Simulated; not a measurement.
**Cl on a two-dimensional sheet of ZrSe₂ of the 1T type: a probe moved over the surface at fixed height**

How does the energy of Cl on a two-dimensional sheet of ZrSe₂ of the 1T type (3 atoms of substrate and one adsorbate in a 1 × 1 cell) change over two coordinates at once? A grid of runs gives the map.

Computed with an electronic-structure code (DFT PBE+D3(BJ), scalar-relativistic, plane waves, PAW, unless a step's input says otherwise).

4 further runs of the same task are left out: 4 set aside as unsound or not needed. Runs told in other sessions of the task aren't counted.

### Step 1. The structure to begin with

The structure is trigonal, space group P-3m1 (No. 164). Conventional cell: a = 3.755 Å, b = 3.755 Å, c = 32.000 Å, α = 90.00°, β = 90.00°, γ = 120.00°. Zr (site symmetry -3m) has 6 Se at 2.69 Å in its first shell of neighbours. Se (site symmetry 3m) is surrounded by 3 Zr at 2.69 Å.

Coordinates:

```cif
data_structure
_symmetry_space_group_name_H-M 'P 1'
_symmetry_Int_Tables_number 1
_cell_length_a 3.7546
_cell_length_b 3.7546
_cell_length_c 32.0000
_cell_angle_alpha 90.000
_cell_angle_beta 90.000
_cell_angle_gamma 120.000
_cell_volume 390.68
loop_
_atom_site_label
_atom_site_type_symbol
_atom_site_fract_x
_atom_site_fract_y
_atom_site_fract_z
_atom_site_occupancy
Zr1 Zr 0.00000 0.00000 0.50000 1
Se1 Se 0.33333 0.66667 0.54981 1
Se2 Se 0.66667 0.33333 0.45019 1
```

This sheet was relaxed beforehand with the same method; its gap on the mesh is 0.38 eV.

### Step 2. The grid

Atoms count from 1 in the order of the input.

Cl is moved over the surface cell at a fixed height above a rigid substrate; the origin of the map has the adsorbate above Se2; the height is held at 3.00 Å.

First coordinate, position of Cl4 along the first surface vector, from above Se2: 6 values from 0.000 to 0.833, periodic. Second coordinate, position of Cl4 along the second surface vector, from above Se2: 6 values from 0.000 to 0.833, periodic.

Nothing else is relaxed. Points are written as (first, second).

The two vectors of the plane (Å): (3.755, 0.000, 0.000); (-1.877, 3.252, 0.000).

Of the runs on the grid, 8 are shown in the steps below; the others differ only in the two coordinates.

### Step 3. Point (0/6, 0/6) of the map's two axes

The cell repeats along c, and a dipole correction in the vacuum removes the field between the copies.

File input.yaml:

```yaml
crystal:
  lattice:
    - [3.7546337894, 0.0, 0.0]
    - [-1.8773168947, 3.2516082435, 0.0]
    - [0.0, 0.0, 20.1876059009]
  atoms:
    - { symbol: Zr, position: [0.0, 0.0, 0.2770909526] }
    - { symbol: Se, position: [0.3333333333, 0.6666666667, 0.3560405298] }
    - { symbol: Se, position: [0.6666666667, 0.3333333333, 0.1981413754] }
    - { symbol: Cl, position: [0.3333333333, 0.6666666667, 0.5046465614], spin: 1.0 }
basis:
  ecutwfc: 420
kpoints:
  mp_grid: { grid: [9, 9, 1] }
hamiltonian:
  xc: pbe
  pseudopotentials: { kind: paw, paw: { folder: soft_1 } }
  dispersion: d3bj
scf:
  occupations: { method: gaussian, width: 0.05 }
output:
  forces: true
  eigenvalues: true
  populations: true
magnetization:
  spin_polarized: true
efield:
  axis: 3
  dipole_correction: true
  ramp_width: 0.04
```

Launch:

```console
$ dft run input.yaml --threads 1 --pin off --max-ram 3072MiB --backend cpu --events-out ev --progress --plain --runs-dir out
```

The program printed, shortened:

```text
Warning: RAYON_NUM_THREADS=1 ignored (pool sized by the plan → 1); use --threads N
[...]
Pseudopotentials: kind: paw
Pseudopotential: Zr, paw, valence charge 12, recommended cutoff 420 eV (normal), <dir>
Pseudopotential: Se, paw, valence charge 16, recommended cutoff 420 eV (normal), <dir>
Pseudopotential: Cl, paw, valence charge 7, recommended cutoff 420 eV (normal), <dir>
Functional definition: PBE
[...]
Crystal: 4 atoms, lattice volume = 246.462 Å³
Basis set: ecut = 420 eV, 4855 PW (Γ), exchange–correlation on 54×54×270 points (8 copies of the dense FFT grid, shifted against one another)
Bands: 32, of which v1, the nominal top of the filled ones, is band 26 counted from 1 (25 counted from 0)
Symmetry: 6 space group operations
k-points: 12 of 81 (time reversal used)
[...]
Starting moments: Σ|m| = 1 μB on 1 of 4 sites
[...]
SCF iter   1: F=—  HF=-16205.936427 eV  |F-HF|=—  |Δ(HF+E_count)|=         —  Δρ=1.10e-2 (↑1.01e-2 ↓1.10e-2)  dr2=2.05e0  dr2_m=2.57e-2  M=0.870 μB ∫|m|=0.877 μB  β_m=1.00  ethr=3.10e-3  p=0.000 e·Å  D=1.94e-6 V/Å  ΔV_dip=-0.00 eV  dr2_dipole=4.44e-1  V_vac-E_F(+/−)=7.24/7.24 eV  [...]
spin=Collinear: LDOS preconditioning applied to the charge; magnetization (m = ρ↑ − ρ↓) channel mixes plain (no charge-response kernel on spin).
[...]
density mixer auto → msr1: a metal under ldos (density of states about μ 1.29 of a free-electron gas's, 42 screened modes)
[...]
SCF iter  13: F=-16205.574513 eV  HF=-16205.574513 eV  |F-HF|=2.84e-9  |Δ(HF+E_count)|=   5.00e-9  Δρ=6.29e-7 (↑2.15e-7 ↓6.29e-7)  dr2=3.15e-9  dr2_m=2.68e-10  M=0.951 μB ∫|m|=0.998 μB  ethr=2.19e-11  p=-0.155 e·Å  D=-1.14e-1 V/Å  ΔV_dip=2.30 eV  dr2_dipole=1.28e-9  [...]
SCF converged after 13 iterations
Magnetization: 0.9506 μB (25.9753 up, 25.0247 down)
Absolute magnetization: 0.9954 μB (∫|ρ↑−ρ↓|, with the PAW one-centre terms)
Spin contamination: 0.0067 ħ² per cell (⟨S²⟩ above its minimum at these occupations)
Per-site moments (μB) at R_I (Å): [(-0.008047713597775175, 1.1098702858724145), (0.07837899694549788, 1.1098702858724148), (0.05414392325004369, 1.1098702858724145), (0.7103366870917269, 1.237500000180465)]
Free energy (F): -16205.574513 eV
[...]
E sigma→0 (E₀):  -16205.571362 eV
Entropy (-TS):   -0.006302 eV (-1.575 meV/atom)
Fermi energy:    -1.337060 eV
Dipole field:    D = -0.113825 V/Å  (p = -0.155034 e·Å, saw-weighted, corrected)
Work function:   Φ+ = 7.9281 eV   Φ− = 5.6302 eV
Levels:          The Fermi level and band energies are counted from a zero that moves with the ramp; work functions are not
[...]
--- Forces (eV/Å), atoms counted from 1 ---
  atom   1  Zr     0.00000000    -0.00000000     0.15663777
  atom   2  Se     0.00000000    -0.00000000     0.06842123
  atom   3  Se     0.00000000     0.00000000    -0.02067921
  atom   4  Cl    -0.00000000    -0.00000000    -0.20437302
[...]
--- Band table (eV; the first three rows and the last of 24) ---
[...]
--- Löwdin populations: 4 sites ---
  site symbol       q [e]    m [muB]
     0     Zr     11.3250    -0.0208
     1     Se     16.1372     0.1017
     2     Se     16.2735     0.0853
     3     Cl      7.1168     0.7846
  spilling = 0.002890 (of n_electrons = 51.000000)
```

Wall time 30 s (1 thread of Arm Neoverse V1, shared host); peak memory 0.51 GiB.

Read from this run: work function 7.93 eV (top face), 5.63 eV (bottom face); dipole along +c -0.155 e·Å per cell.

### Step 4. Point (0/6, 2/6) of the map's two axes

Changes to input.yaml since step 3:

```diff
@@ -9,3 +9,3 @@
     - { symbol: Se, position: [0.6666666667, 0.3333333333, 0.1981413754] }
-    - { symbol: Cl, position: [0.3333333333, 0.6666666667, 0.5046465614], spin: 1.0 }
+    - { symbol: Cl, position: [0.3333333333, 1.0, 0.5046465614], spin: 1.0 }
 basis:
```

Launch:

```console
$ dft run input.yaml --threads 1 --pin off --max-ram 3072MiB --backend cpu --events-out ev --progress --plain --runs-dir out
```

The program printed, shortened:

```text
Warning: RAYON_NUM_THREADS=1 ignored (pool sized by the plan → 1); use --threads N
[...]
Pseudopotentials: kind: paw
Pseudopotential: Zr, paw, valence charge 12, recommended cutoff 420 eV (normal), <dir>
Pseudopotential: Se, paw, valence charge 16, recommended cutoff 420 eV (normal), <dir>
Pseudopotential: Cl, paw, valence charge 7, recommended cutoff 420 eV (normal), <dir>
Functional definition: PBE
[...]
Crystal: 4 atoms, lattice volume = 246.462 Å³
Basis set: ecut = 420 eV, 4855 PW (Γ), exchange–correlation on 54×54×270 points (8 copies of the dense FFT grid, shifted against one another)
Bands: 32, of which v1, the nominal top of the filled ones, is band 26 counted from 1 (25 counted from 0)
Symmetry: 1 space group operations
k-points: 41 of 81 (time reversal used)
[...]
Starting moments: Σ|m| = 1 μB on 1 of 4 sites
[...]
Free energy (F): -16205.581572 eV
[...]
E sigma→0 (E₀):  -16205.579451 eV
Entropy (-TS):   -0.004241 eV (-1.060 meV/atom)
Fermi energy:    -1.509750 eV
Dipole field:    D = -0.117793 V/Å  (p = -0.160438 e·Å, saw-weighted, corrected)
Work function:   Φ+ = 8.1699 eV   Φ− = 5.7919 eV
Levels:          The Fermi level and band energies are counted from a zero that moves with the ramp; work functions are not
[...]
--- Forces (eV/Å), atoms counted from 1 ---
  atom   1  Zr    -0.01935324    -0.02918285     0.18880685
  atom   2  Se     0.00398065     0.00359421     0.01155011
  atom   3  Se     0.01164354     0.00512410    -0.06990458
  atom   4  Cl     0.00372931     0.02046312    -0.13045814
[...]
--- Band table (eV; the first three rows and the last of 82) ---
[...]
--- Löwdin populations: 4 sites ---
  site symbol       q [e]    m [muB]
     0     Zr     11.3010    -0.0111
     1     Se     16.1601     0.0651
     2     Se     16.2815     0.0586
     3     Cl      7.1115     0.8360
  spilling = 0.002859 (of n_electrons = 51.000000)
```

Run time: 97 s. Hardware: 1 thread of Arm Neoverse V1, shared host; peak memory 0.75 GiB.

Read from this run: work function 8.17 eV (top face), 5.79 eV (bottom face); dipole along +c -0.160 e·Å per cell.

### Step 5. Grid point (2/6, 4/6) of the map's two axes

Changes to input.yaml since step 4:

```diff
@@ -9,3 +9,3 @@
     - { symbol: Se, position: [0.6666666667, 0.3333333333, 0.1981413754] }
-    - { symbol: Cl, position: [0.3333333333, 1.0, 0.5046465614], spin: 1.0 }
+    - { symbol: Cl, position: [0.6666666667, 1.3333333333, 0.5046465614], spin: 1.0 }
 basis:
```

Launch:

```console
$ dft run input.yaml --threads 1 --pin off --max-ram 3072MiB --backend cpu --events-out ev --progress --plain --runs-dir out
```

The program printed, shortened:

```text
[...]
SCF converged after 12 iterations
Magnetization: 0.9166 μB (25.9583 up, 25.0417 down)
Absolute magnetization: 0.9390 μB (∫|ρ↑−ρ↓|, with the PAW one-centre terms)
Spin contamination: 0.0140 ħ² per cell (⟨S²⟩ above its minimum at these occupations)
Per-site moments (μB) at R_I (Å): [(-0.004093679921497071, 1.1098702858724145), (0.030723994993713307, 1.1098702858724148), (0.021718877243935897, 1.1098702858724145), (0.8387917344543693, 1.5267567130191468)]
Free energy (F): -16205.602690 eV
[...]
E sigma→0 (E₀):  -16205.600324 eV
Entropy (-TS):   -0.004733 eV (-1.183 meV/atom)
Fermi energy:    -1.575366 eV
Dipole field:    D = -0.117692 V/Å  (p = -0.160300 e·Å, saw-weighted, corrected)
Work function:   Φ+ = 8.2472 eV   Φ− = 5.8713 eV
Levels:          The Fermi level and band energies are counted from a zero that moves with the ramp; work functions are not
[...]
--- Forces (eV/Å), atoms counted from 1 ---
  atom   1  Zr     0.00000000    -0.00000000     0.23259376
  atom   2  Se     0.00000000    -0.00000000     0.04233054
  atom   3  Se    -0.00000000     0.00000000    -0.13044273
  atom   4  Cl    -0.00000000    -0.00000000    -0.14446833
[...]
--- Band table (eV; the first three rows and the last of 24) ---
[...]
--- Löwdin populations: 4 sites ---
  site symbol       q [e]    m [muB]
     0     Zr     11.2935    -0.0100
     1     Se     16.1681     0.0396
     2     Se     16.2840     0.0341
     3     Cl      7.1093     0.8538
  spilling = 0.002847 (of n_electrons = 51.000000)
```

It took 29 s on 1 thread of Arm Neoverse V1, shared host; peak memory 0.51 GiB.

This gives work function 8.25 eV (top face), 5.87 eV (bottom face); dipole along +c -0.160 e·Å per cell.

### Step 6. The run at (4/6, 2/6) of the map's two axes

Changes to input.yaml since step 5:

```diff
@@ -9,3 +9,3 @@
     - { symbol: Se, position: [0.6666666667, 0.3333333333, 0.1981413754] }
-    - { symbol: Cl, position: [0.6666666667, 1.3333333333, 0.5046465614], spin: 1.0 }
+    - { symbol: Cl, position: [1.0, 1.0, 0.5046465614], spin: 1.0 }
 basis:
```

Launch:

```console
$ dft run input.yaml --threads 1 --pin off --max-ram 3072MiB --backend cpu --events-out ev --progress --plain --runs-dir out
```

The program printed, shortened:

```text
Warning: RAYON_NUM_THREADS=1 ignored (pool sized by the plan → 1); use --threads N
[...]
Pseudopotentials: kind: paw
Pseudopotential: Zr, paw, valence charge 12, recommended cutoff 420 eV (normal), <dir>
Pseudopotential: Se, paw, valence charge 16, recommended cutoff 420 eV (normal), <dir>
Pseudopotential: Cl, paw, valence charge 7, recommended cutoff 420 eV (normal), <dir>
Functional definition: PBE
[...]
Crystal: 4 atoms, lattice volume = 246.462 Å³
Basis set: ecut = 420 eV, 4855 PW (Γ), exchange–correlation on 54×54×270 points (8 copies of the dense FFT grid, shifted against one another)
Bands: 32, of which v1, the nominal top of the filled ones, is band 26 counted from 1 (25 counted from 0)
Symmetry: 6 space group operations
k-points: 12 of 81 (time reversal used)
[...]
Starting moments: Σ|m| = 1 μB on 1 of 4 sites
[...]
Free energy (F): -16205.582320 eV
[...]
E sigma→0 (E₀):  -16205.580024 eV
Entropy (-TS):   -0.004594 eV (-1.148 meV/atom)
Fermi energy:    -1.574168 eV
Dipole field:    D = -0.119106 V/Å  (p = -0.162227 e·Å, saw-weighted, corrected)
Work function:   Φ+ = 8.2636 eV   Φ− = 5.8591 eV
Levels:          The Fermi level and band energies are counted from a zero that moves with the ramp; work functions are not
[...]
--- Forces (eV/Å), atoms counted from 1 ---
  atom   1  Zr     0.00000000    -0.00000000     0.22945296
  atom   2  Se     0.00000000    -0.00000000    -0.01181225
  atom   3  Se    -0.00000000     0.00000000    -0.11860098
  atom   4  Cl    -0.00000000     0.00000000    -0.09903261
[...]
--- Band table (eV; the first three rows and the last of 24) ---
[...]
--- Löwdin populations: 4 sites ---
  site symbol       q [e]    m [muB]
     0     Zr     11.2905    -0.0092
     1     Se     16.1698     0.0385
     2     Se     16.2849     0.0337
     3     Cl      7.1091     0.8585
  spilling = 0.002858 (of n_electrons = 51.000000)
```

Run time: 27 s. Hardware: 1 thread of Arm Neoverse V1, shared host; peak memory 0.51 GiB.

This gives work function 8.26 eV (top face), 5.86 eV (bottom face); dipole along +c -0.162 e·Å per cell.

### Step 7. Changed: occupations.width 0.025, n_extra_bands 32, ecutwfc left out

Changes to input.yaml since step 6:

```diff
@@ -10,4 +10,2 @@
     - { symbol: Cl, position: [1.0, 1.0, 0.5046465614], spin: 1.0 }
-basis:
-  ecutwfc: 420
 kpoints:
@@ -19,3 +17,4 @@
 scf:
-  occupations: { method: gaussian, width: 0.05 }
+  occupations: { method: gaussian, width: 0.025 }
+  n_extra_bands: 32
 output:
@@ -23,3 +22,2 @@
   eigenvalues: true
-  populations: true
 magnetization:
```

Launch:

```console
$ dft run input.yaml --threads 1 --pin off --max-ram 3072MiB --backend cpu --events-out ev --progress --plain --runs-dir out
```

The program printed, shortened:

```text
Warning: RAYON_NUM_THREADS=1 ignored (pool sized by the plan → 1); use --threads N
scf.n_extra_bands = 32 over 26 filled bands (N_el = 51.0): the run solves 58 bands
[...]
Pseudopotentials: kind: paw
Pseudopotential: Zr, paw, valence charge 12, recommended cutoff 420 eV (normal), <dir>
Pseudopotential: Se, paw, valence charge 16, recommended cutoff 420 eV (normal), <dir>
Pseudopotential: Cl, paw, valence charge 7, recommended cutoff 420 eV (normal), <dir>
Functional definition: PBE
[...]
Crystal: 4 atoms, lattice volume = 246.462 Å³
Basis set: ecut = 420 eV, 4855 PW (Γ), exchange–correlation on 54×54×270 points (8 copies of the dense FFT grid, shifted against one another)
Bands: 58, of which v1, the nominal top of the filled ones, is band 26 counted from 1 (25 counted from 0)
Symmetry: 6 space group operations
k-points: 12 of 81 (time reversal used)
[...]
Starting moments: Σ|m| = 1 μB on 1 of 4 sites
[...]
Absolute magnetization: 0.9523 μB (∫|ρ↑−ρ↓|, with the PAW one-centre terms)
Spin contamination: 0.0097 ħ² per cell (⟨S²⟩ above its minimum at these occupations)
Per-site moments (μB) at R_I (Å): [(-0.0033804763576037004, 1.1098702858724145), (0.03338221801276303, 1.1098702858724148), (0.024505036701035446, 1.1098702858724145), (0.8443294495540401, 1.5267567130191468)]
Free energy (F): -16205.580358 eV
[...]
E sigma→0 (E₀):  -16205.579521 eV
Entropy (-TS):   -0.001674 eV (-0.418 meV/atom)
Fermi energy:    -1.576443 eV
Dipole field:    D = -0.118335 V/Å  (p = -0.161177 e·Å, saw-weighted, corrected)
Work function:   Φ+ = 8.2560 eV   Φ− = 5.8671 eV
Levels:          The Fermi level and band energies are counted from a zero that moves with the ramp; work functions are not
[...]
--- Forces (eV/Å), atoms counted from 1 ---
  atom   1  Zr     0.00000000    -0.00000000     0.22396082
  atom   2  Se     0.00000000    -0.00000000    -0.01576386
  atom   3  Se    -0.00000000     0.00000000    -0.10765992
  atom   4  Cl    -0.00000000     0.00000000    -0.10054977
[...]
--- Band table (eV; the first three rows and the last of 24) ---
[...]
```

Wall time 45 s (1 thread of Arm Neoverse V1, shared host); peak memory 0.64 GiB.

| run | ending | energy change | gap (eV) | abs. moment (μB) | force (eV/Å) | cycles | time |
| --- | --- | --- | --- | --- | --- | --- | --- |
| step 6 | converged | 0 | 0.00 | 0.94 | 0.23 | 12 | 27 s |
| variant | converged | +0.1 meV/atom (σ→0) | 0.00 | 0.95 | 0.22 | 15 | 45 s |

Changing the smearing and band count leaves the energy as it was (+0.1 meV/atom). Cost: 15 SCF cycles against 12, 45 s against 27 s.

### Step 8. The run at (0/6, 1/6) of the map's two axes

Changes to input.yaml since step 6:

```diff
@@ -9,3 +9,3 @@
     - { symbol: Se, position: [0.6666666667, 0.3333333333, 0.1981413754] }
-    - { symbol: Cl, position: [1.0, 1.0, 0.5046465614], spin: 1.0 }
+    - { symbol: Cl, position: [0.3333333333, 0.8333333333, 0.5046465614], spin: 1.0 }
 basis:
```

Launch:

```console
$ dft run input.yaml --threads 1 --pin off --max-ram 3072MiB --backend cpu --events-out ev --progress --plain --runs-dir out
```

The program printed, shortened:

```text
[...]
SCF converged after 13 iterations
Magnetization: 0.9505 μB (25.9753 up, 25.0247 down)
Absolute magnetization: 0.9861 μB (∫|ρ↑−ρ↓|, with the PAW one-centre terms)
Spin contamination: 0.0053 ħ² per cell (⟨S²⟩ above its minimum at these occupations)
Per-site moments (μB) at R_I (Å): [(-0.006224700598612204, 1.1098702858019136), (0.06783909033884779, 1.1098702858019136), (0.04822124972704355, 1.1098702858019136), (0.7363135046107261, 1.2641352385135034)]
Free energy (F): -16205.574171 eV
[...]
E sigma→0 (E₀):  -16205.571300 eV
Entropy (-TS):   -0.005743 eV (-1.436 meV/atom)
Fermi energy:    -1.403115 eV
Dipole field:    D = -0.115810 V/Å  (p = -0.157738 e·Å, saw-weighted, corrected)
Work function:   Φ+ = 8.0245 eV   Φ− = 5.6865 eV
Levels:          The Fermi level and band energies are counted from a zero that moves with the ramp; work functions are not
[...]
--- Forces (eV/Å), atoms counted from 1 ---
  atom   1  Zr     0.00108310    -0.03758810     0.15981868
  atom   2  Se    -0.00881441     0.02359439     0.04548236
  atom   3  Se     0.00481541     0.00866899    -0.03396192
  atom   4  Cl     0.00291539     0.00532611    -0.17134285
[...]
--- Band table (eV; the first three rows and the last of 82) ---
[...]
--- Löwdin populations: 4 sites ---
  site symbol       q [e]    m [muB]
     0     Zr     11.3162    -0.0162
     1     Se     16.1454     0.0881
     2     Se     16.2764     0.0761
     3     Cl      7.1152     0.8028
  spilling = 0.002879 (of n_electrons = 51.000000)
```

It took 94 s on 1 thread of Arm Neoverse V1, shared host; peak memory 0.75 GiB.

Read from this run: work function 8.02 eV (top face), 5.69 eV (bottom face); dipole along +c -0.158 e·Å per cell.

### Step 9. Grid point (1/6, 2/6) of the map's two axes

Changes to input.yaml since step 8:

```diff
@@ -9,3 +9,3 @@
     - { symbol: Se, position: [0.6666666667, 0.3333333333, 0.1981413754] }
-    - { symbol: Cl, position: [0.3333333333, 0.8333333333, 0.5046465614], spin: 1.0 }
+    - { symbol: Cl, position: [0.5, 1.0, 0.5046465614], spin: 1.0 }
 basis:
```

Launch:

```console
$ dft run input.yaml --threads 1 --pin off --max-ram 3072MiB --backend cpu --events-out ev --progress --plain --runs-dir out
```

The program printed, shortened:

```text
[...]
SCF converged after 14 iterations
Magnetization: 0.9498 μB (25.9749 up, 25.0251 down)
Absolute magnetization: 0.9755 μB (∫|ρ↑−ρ↓|, with the PAW one-centre terms)
Spin contamination: 0.0033 ħ² per cell (⟨S²⟩ above its minimum at these occupations)
Per-site moments (μB) at R_I (Å): [(-0.004334826801377505, 1.1098702858559455), (0.05432787665578708, 1.109870285855946), (0.04056250089150858, 1.1098702858559455), (0.7751384602269983, 1.3157891939746866)]
Free energy (F): -16205.583348 eV
[...]
E sigma→0 (E₀):  -16205.581334 eV
Entropy (-TS):   -0.004029 eV (-1.007 meV/atom)
Fermi energy:    -1.484754 eV
Dipole field:    D = -0.117334 V/Å  (p = -0.159814 e·Å, saw-weighted, corrected)
Work function:   Φ+ = 8.1354 eV   Φ− = 5.7667 eV
Levels:          The Fermi level and band energies are counted from a zero that moves with the ramp; work functions are not
[...]
--- Forces (eV/Å), atoms counted from 1 ---
  atom   1  Zr    -0.00000000    -0.05018036     0.17646656
  atom   2  Se    -0.00000000     0.01340234     0.03066413
  atom   3  Se     0.00000000     0.01259239    -0.06054756
  atom   4  Cl    -0.00000000     0.02418583    -0.14657633
[...]
--- Band table (eV; the first three rows and the last of 50) ---
[...]
--- Löwdin populations: 4 sites ---
  site symbol       q [e]    m [muB]
     0     Zr     11.3049    -0.0114
     1     Se     16.1564     0.0707
     2     Se     16.2802     0.0637
     3     Cl      7.1125     0.8272
  spilling = 0.002863 (of n_electrons = 51.000000)
```

Run time: 63 s. Hardware: 1 thread of Arm Neoverse V1, shared host; peak memory 0.62 GiB.

This gives work function 8.14 eV (top face), 5.77 eV (bottom face); dipole along +c -0.160 e·Å per cell.

(Continued in part 2 of 2.)
